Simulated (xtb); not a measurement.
# GFN0-xTB run of [C3H10B4]+ (nido-2,3-C2B4H8 (Me for H, site b on B))

Aim: energy and forces of [C3H10B4]+ (nido-2,3-C2B4H8 (Me for H, site b on B)). 

The calculation is run with xtb 6.7.1.

12 further runs of the same task are left out: 12 set aside as unsound or not needed.

## (1) Starting point

The species is [C3H10B4]+ (17 atoms), meant as a doublet with charge +1. The coordinates come from a GFN2-xTB relaxation. That shape belongs to the parent species and isn't relaxed for this state.

Some bond lengths: C1–B2 1.515 Å, B2–B5 1.820 Å, B3–B5 1.821 Å, B4–B5 1.718 Å, C1–C6 1.420 Å, B3–C6 1.515 Å, B4–C10 1.601 Å, C1–H7 1.084 Å, B2–H8 1.172 Å, B3–H9 1.172 Å, C10–H11 1.089 Å, C10–H12 1.089 Å, C10–H13 1.091 Å, B5–H14 1.168 Å, C6–H15 1.084 Å, B2–H16 1.274 Å. Some angles: C1–B2–B5 63.4°, B2–C1–C6 117.1°, B2–B5–B3 100.5°, B2–B5–B4 62.2°, B3–B5–B4 62.2°, B5–B3–C6 63.4°, B5–B4–C10 131.5°, C1–C6–B3 117.1°, C1–B2–H8 124.4°, C1–B2–H16 116.1°. A long bond or contact: B4–C6 2.622 Å.

## (2) Energy and gradient at GFN0-xTB

mol.coord reads:

```
$coord
     -1.717005156835     -3.207696712985     -0.549815815960  c
     -2.453299146773     -0.939023808588      1.034832923106  b
      1.606815226508     -0.329341469000     -2.300439200552  b
     -0.057013037180      1.403121647535      0.186478173978  b
      0.907862224793     -1.634367433405      0.805080020874  b
      0.343004188881     -2.898027292942     -2.241725409860  c
     -2.375593608528     -5.115129571398     -0.193602441468  h
     -3.808743004183     -1.021718223801      2.783850040492  h
      3.555519703483      0.085453415356     -3.267071907821  h
      0.634097601118      4.034376303464      1.512272228493  c
      2.656199040774      4.407805082951      1.447322341590  h
      0.095695730951      4.045639071166      3.497731878592  h
     -0.295723241243      5.652038557927      0.637007779350  h
      2.243652930507     -2.635128594484      2.248717396521  h
      1.142925257435     -4.585760592107     -3.084354288830  h
     -2.612017243980      1.162219361167     -0.131392657445  h
      0.133584739750      1.575502464623     -2.384891061061  h
$end
```

On the command line:

```sh
xtb --grad --json --gfn0 -c 1 --uhf 1 --parallel 1 -- mol.coord > run.log 2> xtb.err
```

What it wrote:

```text
* xtb version 6.7.1
[...]
[WARNING] Please study the warnings concerning your input carefully
-1- prog_main_parseArguments: The use of '--gfn0' is discouraged, please use '--gfn 0' next time
########################################################################
[...]
          :  # basis functions                  48          :
[...]
          :  # electrons                        33          :
[...]
 Zeroth order Hamiltonian       ...        0 min,  0.000 sec ( 13.111%)
[...]
         ::                     SUMMARY                     ::
         :::::::::::::::::::::::::::::::::::::::::::::::::::::
         :: total energy             -15.328264907954 Eh    ::
         :: gradient norm              0.074043716793 Eh/a0 ::
         :: HOMO-LUMO gap              4.169905372638 eV    ::
         ::.................................................::
         :: H0 energy                -16.834796317398 Eh    ::
         :: repulsion energy           0.273883356010 Eh    ::
         :: electrostat energy         1.291779645765 Eh    ::
         :: -> Gsolv                   0.000000000000 Eh    ::
         ::    -> Gsasa                0.000000000000 Eh    ::
         ::    -> Gshift               0.000000000000 Eh    ::
         :: dispersion energy         -0.004629134845 Eh    ::
         :: short-range corr.         -0.054502457486 Eh    ::
         :: add. restraining           0.000000000000 Eh    ::
         :: total charge               1.000000000000 e     ::
         :::::::::::::::::::::::::::::::::::::::::::::::::::::
[...]
        17        1.0006           -0.3802654             -10.3475 (HOMO)
        18                         -0.2270242              -6.1776 (LUMO)
[...]
     #   Z          covCN         q      C6AA      α(0)
     1   6          3.641     0.088    21.718     6.773
     2   5          4.443    -0.227    40.370    10.134
     3   5          4.441    -0.226    40.364    10.133
     4   5          4.961    -0.184    38.941     9.953
     5   5          5.268    -0.189    39.108     9.974
     6   6          3.642     0.088    21.717     6.773
     7   1          0.925     0.121     1.602     1.980
     8   1          0.938     0.210     1.047     1.599
     9   1          0.938     0.210     1.046     1.599
    10   6          3.670    -0.259    29.065     7.815
    11   1          0.925     0.195     1.124     1.658
    12   1          0.925     0.195     1.126     1.659
    13   1          0.924     0.180     1.206     1.717
    14   1          0.940     0.227     0.970     1.540
[...]
          | TOTAL ENERGY              -15.328264907954 Eh   |
          | GRADIENT NORM               0.074043716793 Eh/α |
          | HOMO-LUMO GAP               4.169905372638 eV   |
           -------------------------------------------------
[...]
```

Standard error:

```text
normal termination of xtb
```

It took 0.026 s on 1 thread of Arm Neoverse V1, shared host.

## (3) What came out

Level: GFN0-xTB.

| quantity | value |
| --- | --- |
| total energy | -15.32826 Eh |
| HOMO energy (partly filled) | -10.35 eV |
| LUMO energy | -6.18 eV |
| dispersion energy | -12.15 kJ/mol |
| largest force on an atom | 2.061 eV/Å |
| mean polarisability (D4 model) | 78.4 bohr³ |
